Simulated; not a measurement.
# CoHgSb3: a trial structure relaxed, part 2 of 4

Aim: relax CoHgSb3 from this start, cubic perovskite type (Pm-3m, No. 221), and see where it ends.

DFT PBE, scalar-relativistic, plane waves, PAW.

## (3) A loose first relaxation

input.yaml reads:

```yaml
crystal:
  lattice:
    - [4.8277028094, 0.0, 0.0]
    - [0.0, 4.8277028094, 0.0]
    - [0.0, 0.0, 4.8277028094]
  atoms:
    - { symbol: Co, position: [0.0, 0.0, 0.0], spin: 2.29 }
    - { symbol: Hg, position: [0.5, 0.5, 0.5] }
    - { symbol: Sb, position: [0.0, 0.5, 0.5] }
    - { symbol: Sb, position: [0.5, 0.0, 0.5] }
    - { symbol: Sb, position: [0.5, 0.5, 0.0] }
basis:
  ecutwfc: 420
kpoints:
  mp_grid: { grid: [4, 4, 4] }
hamiltonian:
  xc: pbe
scf:
  occupations: { method: gaussian, width: 0.1 }
  lower_state_search: "off"
output:
  forces: true
  stress: true
  eigenvalues: true
  populations: true
magnetization:
  spin_polarized: true
relax:
  adjacent_minimum: "off"
  f_tol: 0.04
  max_steps: 70
  cell: { stress_tol: 0.4 }
```

Command:

```bash
dft run input.yaml --threads 1 --pin off --max-ram 2560MiB --backend cpu --events-out ev --progress --plain --runs-dir out
```

The program printed:

```text
Warning: RAYON_NUM_THREADS=1 ignored (pool sized by the plan → 1); use --threads N
Engine: dft, aarch64-unknown-linux-gnu
Pseudopotentials: kind: paw
Pseudopotential: Co, paw, valence charge 17, recommended cutoff 420 eV (normal), Co.paw
Pseudopotential: Hg, paw, valence charge 20, recommended cutoff 420 eV (normal), Hg.paw
Pseudopotential: Sb, paw, valence charge 15, recommended cutoff 420 eV (normal), Sb.paw
Functional definition: PBE
  parameter kappa = 0.804
  parameter beta = 0.06672455060314922
  exchange = pbe_x(kappa = kappa, mu = beta*pi^2/3)
  correlation = pbe_c(beta = beta)
Crystal: 5 atoms, lattice volume = 112.518 Å³
Basis set: ecut = 420 eV, 2205 PW (Γ), exchange–correlation on 72×72×72 points (8 copies of the dense FFT grid, shifted against one another)
Bands: 51, of which v1, the nominal top of the filled ones, is band 41 counted from 1 (40 counted from 0)
Symmetry: 48 space group operations
Space group: Pm-3m (ITA 221), of the structure as read, at distance tolerance 4.8e-5 Å
Magnetic group: BNS 221.92 (UNI 1594), of the structure as read, at distance tolerance 4.8e-5 Å
k-points: 10 of 64
Non-local potential: Co, projectors of the file, l = 0: 3, l = 1: 2, l = 2: 3, l = 3: 1
Non-local potential: Hg, projectors of the file, l = 0: 3, l = 1: 2, l = 2: 2, l = 3: 1
Non-local potential: Sb, projectors of the file, l = 0: 2, l = 1: 2, l = 2: 2, l = 3: 2
PAW form: soft (Blöchl's): semilocal exchange-correlation on the pseudo side does not see the compensation charge
PAW one-centre angular grid: Co, 590 points (default); XC on 64 Gauss nodes
PAW one-centre angular grid: Hg, 590 points (default); XC on 64 Gauss nodes
PAW one-centre angular grid: Sb, 590 points (default); XC on 64 Gauss nodes
Initial density: superposition of atomic densities (chi_scale 0.1, normalization cell)
Starting moments: Σ|m| = 2.29 μB on 1 of 5 sites
Initial wavefunctions: pseudopotential atomic-orbital guess
Functional: x = pbe(κ = 0.804, μ = 0.2195149727645171), c = pbe(β = 0.06672455060314922)
SCF iter   1: F=—  HF=-38386.813828 eV  |F-HF|=—  |Δ(HF+E_count)|=         —  Δρ=1.97e-1 (↑3.89e-2 ↓1.97e-1)  dr2=6.69e1  dr2_m=7.12e0  M=0.345 μB ∫|m|=0.365 μB  β_m=0.30  ethr=3.10e-3  ⟨swp⟩=7.7  Hψ=4188  notcnv=0  defer=5
preconditioner: auto → Kerker (q_TF=auto, 2.588 Å⁻¹)  [metal: Δε(μ)=0.053 eV  Ē_g=9.597 eV  σ=0.100 eV  W_gap=0.29  n_scr=26 (ndim 8)  ℏωp=21.0 eV  f_vac=0.000  D(μ)=4.76/eV (n_scr^D=32)]
spin=Collinear: Kerker preconditioning applied to the charge; magnetization (m = ρ↑ − ρ↓) channel mixes plain (no charge-response kernel on spin).
SCF iter   2: F=—  HF=-38386.009103 eV  |F-HF|=—  |Δ(HF+E_count)|=   8.05e-1  Δρ=2.31e-1 (↑1.04e-1 ↓2.31e-1)  dr2=1.00e2  dr2_m=4.46e0  M=3.326 μB ∫|m|=3.628 μB  β_m=1.00  ethr=3.10e-3  ⟨swp⟩=3.4  Hψ=2315  notcnv=0  defer=71
SCF iter   3: F=—  HF=-38381.178459 eV  |F-HF|=—  |Δ(HF+E_count)|=    4.83e0  Δρ=1.24e-1 (↑4.57e-2 ↓1.24e-1)  dr2=1.26e1  dr2_m=7.24e0  M=1.358 μB ∫|m|=1.381 μB  β_m=0.30  ethr=3.10e-3  ⟨swp⟩=3.2  Hψ=2261  notcnv=0  defer=65
SCF iter   4: F=—  HF=-38381.408384 eV  |F-HF|=—  |Δ(HF+E_count)|=   2.30e-1  Δρ=9.40e-2 (↑4.08e-2 ↓9.40e-2)  dr2=1.79e1  dr2_m=7.45e-1  M=3.170 μB ∫|m|=3.290 μB  β_m=1.00  ethr=3.10e-3  ⟨swp⟩=2.8  Hψ=1618  notcnv=0  defer=67
SCF iter   5: F=—  HF=-38380.729973 eV  |F-HF|=—  |Δ(HF+E_count)|=   6.78e-1  Δρ=7.52e-2 (↑3.82e-2 ↓7.52e-2)  dr2=1.73e0  dr2_m=3.30e0  M=1.801 μB ∫|m|=1.887 μB  β_m=0.30  ethr=3.10e-3  ⟨swp⟩=2.2  Hψ=1433  notcnv=0  defer=56
SCF iter   6: F=—  HF=-38380.988384 eV  |F-HF|=—  |Δ(HF+E_count)|=   2.58e-1  Δρ=2.90e-2 (↑2.90e-2 ↓8.59e-3)  dr2=1.53e0  dr2_m=1.14e-1  M=2.439 μB ∫|m|=2.529 μB  β_m=1.00  ethr=2.11e-3  ⟨swp⟩=2.0  Hψ=1238  notcnv=0  defer=61
SCF iter   7: F=—  HF=-38381.129882 eV  |F-HF|=—  |Δ(HF+E_count)|=   1.41e-1  Δρ=1.94e-2 (↑1.28e-2 ↓1.94e-2)  dr2=3.76e-2  dr2_m=2.66e-1  M=2.054 μB ∫|m|=2.145 μB  β_m=0.30  ethr=1.87e-3  ⟨swp⟩=1.7  Hψ=1075  notcnv=0  defer=65
SCF iter   8: F=—  HF=-38381.164152 eV  |F-HF|=—  |Δ(HF+E_count)|=   3.43e-2  Δρ=1.20e-2 (↑1.01e-2 ↓1.20e-2)  dr2=5.38e-3  dr2_m=1.25e-1  M=2.061 μB ∫|m|=2.153 μB  β_m=1.00  ethr=4.59e-5  ⟨swp⟩=2.0  Hψ=1883  notcnv=0  defer=65
SCF iter   9: F=—  HF=-38381.210207 eV  |F-HF|=—  |Δ(HF+E_count)|=   4.61e-2  Δρ=1.89e-2 (↑1.44e-3 ↓1.89e-2)  dr2=4.53e-1  dr2_m=8.87e-2  M=1.813 μB ∫|m|=1.929 μB  β_m=0.30  ethr=6.56e-6  ⟨swp⟩=2.2  Hψ=1765  notcnv=0  defer=65
SCF iter  10: F=—  HF=-38381.201105 eV  |F-HF|=—  |Δ(HF+E_count)|=   9.10e-3  Δρ=6.15e-3 (↑1.30e-3 ↓6.15e-3)  dr2=7.07e-2  dr2_m=6.56e-3  M=1.905 μB ∫|m|=2.014 μB  β_m=1.00  ethr=6.56e-6  ⟨swp⟩=2.0  Hψ=1368  notcnv=0  defer=65
SCF iter  11: F=—  HF=-38381.214360 eV  |F-HF|=—  |Δ(HF+E_count)|=   1.33e-2  Δρ=2.54e-2 (↑2.60e-3 ↓2.54e-2)  dr2=6.59e-1  dr2_m=1.94e-1  M=2.234 μB ∫|m|=2.326 μB  β_m=1.00  ethr=6.56e-6  ⟨swp⟩=2.3  Hψ=1495  notcnv=0  defer=65
SCF iter  12: F=—  HF=-38381.189665 eV  |F-HF|=—  |Δ(HF+E_count)|=   2.47e-2  Δρ=8.40e-3 (↑8.40e-3 ↓5.63e-3)  dr2=2.29e-1  dr2_m=2.81e-3  M=2.210 μB ∫|m|=2.299 μB  β_m=0.30  ethr=6.56e-6  ⟨swp⟩=2.2  Hψ=1960  notcnv=0  defer=63
SCF iter  13: F=—  HF=-38381.194629 eV  |F-HF|=—  |Δ(HF+E_count)|=   4.96e-3  Δρ=7.20e-3 (↑7.20e-3 ↓3.64e-3)  dr2=1.25e-1  dr2_m=5.32e-3  M=2.183 μB ∫|m|=2.274 μB  β_m=0.30  ethr=6.56e-6  ⟨swp⟩=2.0  Hψ=1571  notcnv=0  defer=63
Mixer restart at iter 13: flushing history
spin-set hold released at iteration 13 (site moments contracting): the magnetisation degrees of freedom join the quasi-Newton model from the next iteration; the mixer history was flushed
SCF iter  14: F=—  HF=-38381.225955 eV  |F-HF|=—  |Δ(HF+E_count)|=   3.13e-2  Δρ=3.50e-2 (↑3.74e-3 ↓3.50e-2)  dr2=1.11e0  dr2_m=3.73e-1  M=1.729 μB ∫|m|=1.855 μB  β_m=0.09  ethr=6.56e-6  ⟨swp⟩=2.4  Hψ=1839  notcnv=0  defer=63  recentre
SCF iter  15: F=—  HF=-38381.194808 eV  |F-HF|=—  |Δ(HF+E_count)|=   3.11e-2  Δρ=6.36e-3 (↑6.36e-3 ↓2.11e-3)  dr2=4.83e-2  dr2_m=1.18e-2  M=2.138 μB ∫|m|=2.231 μB  β_m=0.04  ethr=6.56e-6  ⟨swp⟩=2.1  Hψ=2009  notcnv=0  defer=63
SCF iter  16: F=—  HF=-38381.196628 eV  |F-HF|=—  |Δ(HF+E_count)|=   1.82e-3  Δρ=5.17e-3 (↑5.17e-3 ↓4.81e-3)  dr2=2.55e-3  dr2_m=2.41e-2  M=2.076 μB ∫|m|=2.173 μB  β_m=0.05  ethr=6.56e-6  ⟨swp⟩=1.8  Hψ=1041  notcnv=0  defer=63
SCF iter  17: F=—  HF=-38381.199032 eV  |F-HF|=—  |Δ(HF+E_count)|=   2.40e-3  Δρ=4.21e-3 (↑4.21e-3 ↓3.57e-3)  dr2=2.55e-3  dr2_m=1.42e-2  M=2.068 μB ∫|m|=2.167 μB  β_m=0.10  ethr=3.11e-6  ⟨swp⟩=2.0  Hψ=1293  notcnv=0  defer=63
SCF iter  18: F=—  HF=-38381.204328 eV  |F-HF|=—  |Δ(HF+E_count)|=   5.30e-3  Δρ=6.14e-3 (↑1.69e-3 ↓6.14e-3)  dr2=2.06e-2  dr2_m=1.53e-2  M=1.998 μB ∫|m|=2.100 μB  β_m=0.20  ethr=3.11e-6  ⟨swp⟩=2.0  Hψ=1742  notcnv=0  defer=63
SCF iter  19: F=—  HF=-38381.206440 eV  |F-HF|=—  |Δ(HF+E_count)|=   2.11e-3  Δρ=2.93e-3 (↑2.25e-4 ↓2.93e-3)  dr2=4.97e-3  dr2_m=2.36e-3  M=2.052 μB ∫|m|=2.148 μB  β_m=0.60  ethr=3.11e-6  ⟨swp⟩=2.0  Hψ=1721  notcnv=0  defer=63
SCF iter  20: F=—  HF=-38381.210122 eV  |F-HF|=—  |Δ(HF+E_count)|=   3.68e-3  Δρ=6.17e-3 (↑3.70e-4 ↓6.17e-3)  dr2=4.02e-2  dr2_m=9.43e-3  M=2.100 μB ∫|m|=2.192 μB  β_m=0.34  ethr=3.11e-6  ⟨swp⟩=2.0  Hψ=1014  notcnv=0  defer=63  recentre
SCF iter  21: F=—  HF=-38381.212017 eV  |F-HF|=—  |Δ(HF+E_count)|=   1.90e-3  Δρ=4.17e-3 (↑5.77e-4 ↓4.17e-3)  dr2=1.90e-2  dr2_m=3.58e-3  M=2.009 μB ∫|m|=2.104 μB  β_m=0.19  ethr=3.11e-6  ⟨swp⟩=2.0  Hψ=1774  notcnv=0  defer=63
SCF iter  22: F=—  HF=-38381.220744 eV  |F-HF|=—  |Δ(HF+E_count)|=   8.73e-3  Δρ=1.45e-2 (↑1.30e-3 ↓1.45e-2)  dr2=2.46e-1  dr2_m=4.95e-2  M=1.918 μB ∫|m|=2.013 μB  β_m=0.59  ethr=3.11e-6  ⟨swp⟩=2.0  Hψ=1897  notcnv=0  defer=63  recentre
SCF iter  23: F=—  HF=-38381.219022 eV  |F-HF|=—  |Δ(HF+E_count)|=   1.72e-3  Δρ=4.56e-3 (↑6.27e-4 ↓4.56e-3)  dr2=2.78e-2  dr2_m=4.22e-3  M=2.061 μB ∫|m|=2.133 μB  β_m=0.41  ethr=3.11e-6  ⟨swp⟩=2.0  Hψ=1851  notcnv=0  defer=63
SCF iter  24: F=—  HF=-38381.223025 eV  |F-HF|=—  |Δ(HF+E_count)|=   4.00e-3  Δρ=2.30e-3 (↑6.01e-4 ↓2.30e-3)  dr2=8.51e-3  dr2_m=8.78e-4  M=2.142 μB ∫|m|=2.194 μB  β_m=0.64  ethr=3.11e-6  ⟨swp⟩=2.0  Hψ=1773  notcnv=0  defer=63
SCF iter  25: F=—  HF=-38381.228026 eV  |F-HF|=—  |Δ(HF+E_count)|=   5.00e-3  Δρ=2.26e-3 (↑5.73e-4 ↓2.26e-3)  dr2=8.08e-3  dr2_m=1.00e-3  M=2.209 μB ∫|m|=2.247 μB  β_m=0.85  ethr=3.11e-6  ⟨swp⟩=2.2  Hψ=1810  notcnv=0  defer=60
SCF iter  26: F=—  HF=-38381.228597 eV  |F-HF|=—  |Δ(HF+E_count)|=   5.71e-4  Δρ=3.20e-3 (↑4.16e-4 ↓3.20e-3)  dr2=1.03e-2  dr2_m=2.92e-3  M=2.245 μB ∫|m|=2.279 μB  β_m=0.94  ethr=3.11e-6  ⟨swp⟩=2.1  Hψ=1909  notcnv=0  defer=62
SCF iter  27: F=—  HF=-38381.229473 eV  |F-HF|=—  |Δ(HF+E_count)|=   8.76e-4  Δρ=1.38e-3 (↑2.46e-4 ↓1.38e-3)  dr2=3.00e-3  dr2_m=3.53e-4  M=2.218 μB ∫|m|=2.259 μB  β_m=0.97  ethr=3.11e-6  ⟨swp⟩=2.0  Hψ=1837  notcnv=0  defer=64
SCF iter  28: F=—  HF=-38381.229470 eV  |F-HF|=—  |Δ(HF+E_count)|=   2.92e-6  Δρ=1.48e-4 (↑9.13e-5 ↓1.48e-4)  dr2=1.73e-5  dr2_m=1.28e-5  M=2.239 μB ∫|m|=2.279 μB  β_m=0.94  ethr=3.11e-6  ⟨swp⟩=1.4  Hψ=973  notcnv=0  defer=64
SCF iter  29: F=—  HF=-38381.229481 eV  |F-HF|=—  |Δ(HF+E_count)|=   1.12e-5  Δρ=1.49e-4 (↑2.16e-5 ↓1.49e-4)  dr2=2.07e-5  dr2_m=6.00e-6  M=2.238 μB ∫|m|=2.278 μB  β_m=0.76  ethr=2.11e-8  ⟨swp⟩=2.0  Hψ=1390  notcnv=0  defer=64
SCF iter  30: F=—  HF=-38381.229484 eV  |F-HF|=—  |Δ(HF+E_count)|=   3.15e-6  Δρ=1.33e-4 (↑1.69e-5 ↓1.33e-4)  dr2=1.62e-5  dr2_m=5.25e-6  M=2.236 μB ∫|m|=2.277 μB  β_m=0.88  ethr=2.11e-8  ⟨swp⟩=2.1  Hψ=1772  notcnv=0  defer=64
SCF iter  31: F=—  HF=-38381.229485 eV  |F-HF|=—  |Δ(HF+E_count)|=   1.36e-6  Δρ=4.58e-5 (↑8.71e-6 ↓4.58e-5)  dr2=1.46e-6  dr2_m=7.00e-7  M=2.236 μB ∫|m|=2.277 μB  β_m=0.93  ethr=1.97e-8  ⟨swp⟩=1.8  Hψ=986  notcnv=0  defer=64
SCF iter  32: F=—  HF=-38381.229486 eV  |F-HF|=—  |Δ(HF+E_count)|=   6.39e-7  Δρ=1.23e-5 (↑2.16e-6 ↓1.23e-5)  dr2=1.08e-7  dr2_m=4.91e-8  M=2.237 μB ∫|m|=2.277 μB  β_m=0.96  ethr=1.78e-9  ⟨swp⟩=2.0  Hψ=1697  notcnv=0  defer=64
SCF iter  33: F=-38381.229486 eV  HF=-38381.229486 eV  |F-HF|=6.55e-11  |Δ(HF+E_count)|=   4.88e-8  Δρ=6.28e-7 (↑5.24e-7 ↓6.28e-7)  dr2=4.68e-10  dr2_m=1.77e-10  M=2.237 μB ∫|m|=2.277 μB  ethr=1.22e-10  ⟨swp⟩=12.4  Hψ=4322  notcnv=0
SCF 1 converged in 33 iterations: F = -38381.229486 eV  dr2 = 4.68e-10
relax step   1: F+E_penalty+E_count = -38381.22948610 eV  Δ(F+E_penalty+E_count) = +0.000e0 eV  max|allowed force component| = 3.059e-28 eV/Å  Δτ_max = 0.0000 Å  P = +40.038 GPa  Ω = 112.518 Å³  (33 SCF iters, dr2 threshold 1.00e-7 eV, accepted)
[... from here on, the SCF cycles and remarks between the steps are left out ...]
relax step   2: F+E_penalty+E_count = -38384.25655036 eV  Δ(F+E_penalty+E_count) = -3.027e0 eV  max|allowed force component| = 1.041e-29 eV/Å  Δτ_max = 0.0000 Å  P = +18.414 GPa  Ω = 129.789 Å³  energy of the carried Pulay correction = -7.205e-3 eV  (14 SCF iters, dr2 threshold 5.00e-7 eV, accepted)
relax step   3: F+E_penalty+E_count = -38385.61771388 eV  Δ(F+E_penalty+E_count) = -1.361e0 eV  max|allowed force component| = 4.573e-29 eV/Å  Δτ_max = 0.0000 Å  P = +5.473 GPa  Ω = 149.212 Å³  energy of the carried Pulay correction = -1.418e-2 eV  (12 SCF iters, dr2 threshold 5.00e-7 eV, accepted)
relax step   4: F+E_penalty+E_count = -38385.80901017 eV  Δ(F+E_penalty+E_count) = -1.913e-1 eV  max|allowed force component| = 3.063e-29 eV/Å  Δτ_max = 0.0000 Å  P = +0.841 GPa  Ω = 159.273 Å³  energy of the carried Pulay correction = -1.741e-2 eV  (12 SCF iters, dr2 threshold 5.00e-7 eV, accepted)
relax step   5: F+E_penalty+E_count = -38385.81357785 eV  Δ(F+E_penalty+E_count) = -4.568e-3 eV  max|allowed force component| = 1.674e-28 eV/Å  Δτ_max = 0.0000 Å  P = +0.002 GPa  Ω = 161.246 Å³  energy of the carried Pulay correction = -1.802e-2 eV  (8 SCF iters, dr2 threshold 5.00e-7 eV, accepted)
relax step   6: F+E_penalty+E_count = -38385.98751149 eV  Δ(F+E_penalty+E_count) = -1.739e-1 eV  max|allowed force component| = 1.477e-28 eV/Å  Δτ_max = 0.0000 Å  P = +2.117 GPa  Ω = 161.246 Å³  stress off target by 2.12e0 GPa  SCF on the basis re-selected at this cell (its energy is not comparable with the rows above)  (13 SCF iters)
relax step   7: F+E_penalty+E_count = -38386.03145554 eV  Δ(F+E_penalty+E_count) = -4.394e-2 eV  max|allowed force component| = 3.192e-29 eV/Å  Δτ_max = 0.0000 Å  P = +0.785 GPa  Ω = 166.340 Å³  energy of the carried Pulay correction = -1.581e-3 eV  (11 SCF iters, dr2 threshold 5.00e-7 eV, accepted)
relax step   8: F+E_penalty+E_count = -38386.03853266 eV  Δ(F+E_penalty+E_count) = -7.077e-3 eV  max|allowed force component| = 2.743e-29 eV/Å  Δτ_max = 0.0000 Å  P = +0.052 GPa  Ω = 169.563 Å³  energy of the carried Pulay correction = -2.788e-3 eV  (8 SCF iters, dr2 threshold 5.00e-7 eV, accepted)
relax step   9: F+E_penalty+E_count = -38386.04056807 eV  Δ(F+E_penalty+E_count) = -2.035e-3 eV  max|allowed force component| = 1.236e-29 eV/Å  Δτ_max = 0.0000 Å  P = +0.026 GPa  Ω = 169.563 Å³  stress off target by 2.57e-2 GPa  SCF on the basis re-selected at this cell (its energy is not comparable with the rows above)  (9 SCF iters)
basis re-selected at this cell: Δ(F+E_penalty+E_count) = -2.035e-3 eV, ΔP = -0.027 GPa vs the last step (what re-selecting the basis moved, of the pressure what is left beyond the Pulay correction that the steps carried, after the strain that the cell walked since its last selection, with what the two solves' SCF thresholds leave and, on support functions, any second-order correction that the steps lacked; it is no measure of the basis error at this ecutwfc). This SCF's stress stands 2.57e-2 GPa from its target on what of the cell is left free (relax.cell.stress_tol is 4.00e-1 GPa) and its largest allowed force component is 1.24e-29 eV/Å (relax.f_tol is 4.00e-2 eV/Å): within both
SCF converged after 9 iterations
Magnetization: 2.4587 μB (42.2293 up, 39.7707 down)
Absolute magnetization: 2.4755 μB (∫|ρ↑−ρ↓|, with the PAW one-centre terms)
Spin contamination: 0.1426 ħ² per cell (⟨S²⟩ above its minimum at these occupations)
Per-site moments (μB) at R_I (Å): [(2.319521722971914, 1.6144316477571408), (0.0046506063765463235, 1.1415755658912459), (0.01560699115323339, 1.1415755658912459), (0.015606991153233286, 1.1415755658912459), (0.015606991153233347, 1.1415755658912459)]
Free energy (F): -38386.040568 eV
Harris-Foulkes:  -38386.040568 eV  (|F-HF|=2.18e-10)
Internal energy: -38386.016109 eV  (E = F + TS)
E sigma→0 (E₀):  -38386.028339 eV
Entropy (-TS):   -0.024459 eV (-4.892 meV/atom)
Fermi energy:    7.538541 eV
--- Per-component energies (eV) ---
  E_band       = -1589.012968
  E_kinetic    = 1663.746718
  E_local      = -13385.400889  (includes V_loc(G=0)·N_el)
  E_nonlocal   = 1627.444358
  E_hartree    = 5836.234822
  E_xc         = -785.168440
  E_vxc        = -743.046171  (∫ρ·V_xc dr)
  E_paw        = -25192.400925  (= ΣΔE_a)
  E_vpaw       = -2424.229595  (= ΣTr[D̂ρ^β])
  E_aug_tail   = 0.000996  (compensation charges beyond the density's cutoff)
  E_ewald      = -8150.472749
  E_smearing   = -0.024459  (= −TS)
  E_closure    = -0.000000  (closes the sum)
  Σ components = -38386.040568   (vs F -38386.040568, Δ=0.00e0)
--- Forces (eV/Å), atoms counted from 1 ---
  atom   1  Co     0.00000000    -0.00000000     0.00000000
  atom   2  Hg     0.00000000     0.00000000     0.00000000
  atom   3  Sb     0.00000000     0.00000000     0.00000000
  atom   4  Sb    -0.00000000    -0.00000000     0.00000000
  atom   5  Sb     0.00000000     0.00000000     0.00000000
  max |Σ_I F_I| component: 2.42e-29 eV/Å
--- Stress (GPa, compression-positive) ---
        0.025713       0.000000      -0.000000
        0.000000       0.025713      -0.000000
       -0.000000      -0.000000       0.025713
  P = ⅓ Tr σ = 0.0257 GPa (0.257 kbar)
--- Band table (eV; the first three rows and the last of 20) ---
  k-point 0 ↑: bands = ["-108.4544", "-88.3567", "-56.9054", "-56.9054", "-56.9054", "-51.6894", "-51.6894", "-51.6894", "-21.7064", "-21.6950", "-21.6950", "-21.6621", "-21.6621", "-21.6621", "-21.6404", "-21.6404", "-21.6404", "-21.6038", "-21.6038", "-21.6005", "-21.6005", "-21.6005", "-21.5941", "-3.5606", "-2.2740", "-2.2740", "-0.3915", "-0.3915", "-0.3915", "1.4539", "1.4539", "3.8262", "3.8262", "3.8262", "4.8174", "4.8174", "5.2633", "5.7122", "5.7122", "5.7122", "7.5978", "7.5978", "7.5978", "7.8312", "7.9713", "7.9713", "7.9713", "12.3597", "12.3597", "13.0878", "13.0878"]
[... 3 lines left out ...]
--- Relaxed structure (7 steps of the walk, 7 accepted, 2 SCFs on fresh bases) ---
  F+E_penalty+E_count = -38386.04056807 eV   max|allowed force component| = 1.236e-29 eV/Å   (the final SCF, on the basis selected at the relaxed cell)
  cell:  # Å, volume = 169.5634 Å³
    - [5.534911834624222, 3.482723316100252e-33, 1.027162637006526e-33]
    - [9.14816723583937e-34, 5.534911834624222, 5.135813185032629e-34]
    - [2.5679065925163148e-34, 2.5679065925163143e-34, 5.534911834624222]
  atoms:
    - { symbol: Co, position: [3.058486300856919e-34, 5.718039605900312e-35, 1.7287096482976736e-35] }
    - { symbol: Hg, position: [0.5, 0.5, 0.5] }
    - { symbol: Sb, position: [5.2526177775502585e-34, 0.5, 0.5] }
    - { symbol: Sb, position: [0.5, 5.053151279495912e-35, 0.5] }
    - { symbol: Sb, position: [0.5, 0.5, 1.0638213220232889e-35] }
--- Löwdin populations: 5 sites ---
  site symbol       q [e]    m [muB]
     0     Co     16.5262     2.3484
     1     Hg     18.9263     0.0076
     2     Sb     15.3806     0.0341
     3     Sb     15.3806     0.0341
     4     Sb     15.3806     0.0341
  spilling = 0.004949 (of n_electrons = 82.000000)
```

It took 1.9 min on 1 thread of Arm Neoverse V2, shared host; peak memory 0.54 GiB.

Relaxation path:

| step | energy from step 1 (eV/cell) | largest force component (eV/Å) | pressure (GPa) | volume (Å³) |
| --- | --- | --- | --- | --- |
| 1 | 0.0000 | 0.0000 | 40.04 | 112.52 |
| 2 | -3.0271 | 0.0000 | 18.41 | 129.79 |
| 3 | -4.3882 | 0.0000 | 5.47 | 149.21 |
| 4 | -4.5795 | 0.0000 | 0.84 | 159.27 |
| 5 | -4.5841 | 0.0000 | 0.00 | 161.25 |
| 6 | -4.7580 | 0.0000 | 2.12 | 161.25 |
| 7 | -4.8020 | 0.0000 | 0.78 | 166.34 |
| 8 | -4.8090 | 0.0000 | 0.05 | 169.56 |
| 9 | -4.8111 | 0.0000 | 0.03 | 169.56 |

Step 1 is the start. Steps 6, 9 each repeat the geometry before them on a plane-wave basis chosen anew, so the energy can jump there without any move.

|  | before | after | change |
| --- | --- | --- | --- |
| a (Å) | 4.828 | 5.535 | +14.6 % |
| b (Å) | 4.828 | 5.535 | +14.6 % |
| c (Å) | 4.828 | 5.535 | +14.6 % |
| volume (Å³/atom) | 22.50 | 33.91 | +50.7 % |
| shortest distance (Å) | 2.414 | 2.767 | +14.6 % |
| space group (0.01 Å) | Pm-3m | Pm-3m | same |

The run keeps the 48 symmetry operations of the start, so it could not have lowered the symmetry.

Per atom:

| atom | moment in the atom's sphere (μB) | Löwdin electrons |
| --- | --- | --- |
| Co1 | 2.32 | 16.53 |
| Hg2 | 0.00 | 18.93 |
| Sb3 | 0.02 | 15.38 |
| Sb4 | 0.02 | 15.38 |
| Sb5 | 0.02 | 15.38 |

The Löwdin counts miss 0.41 of the 82 electrons, which the atomic orbitals do not span, so they are no charges.

(Part 2 of 4 ends here.)
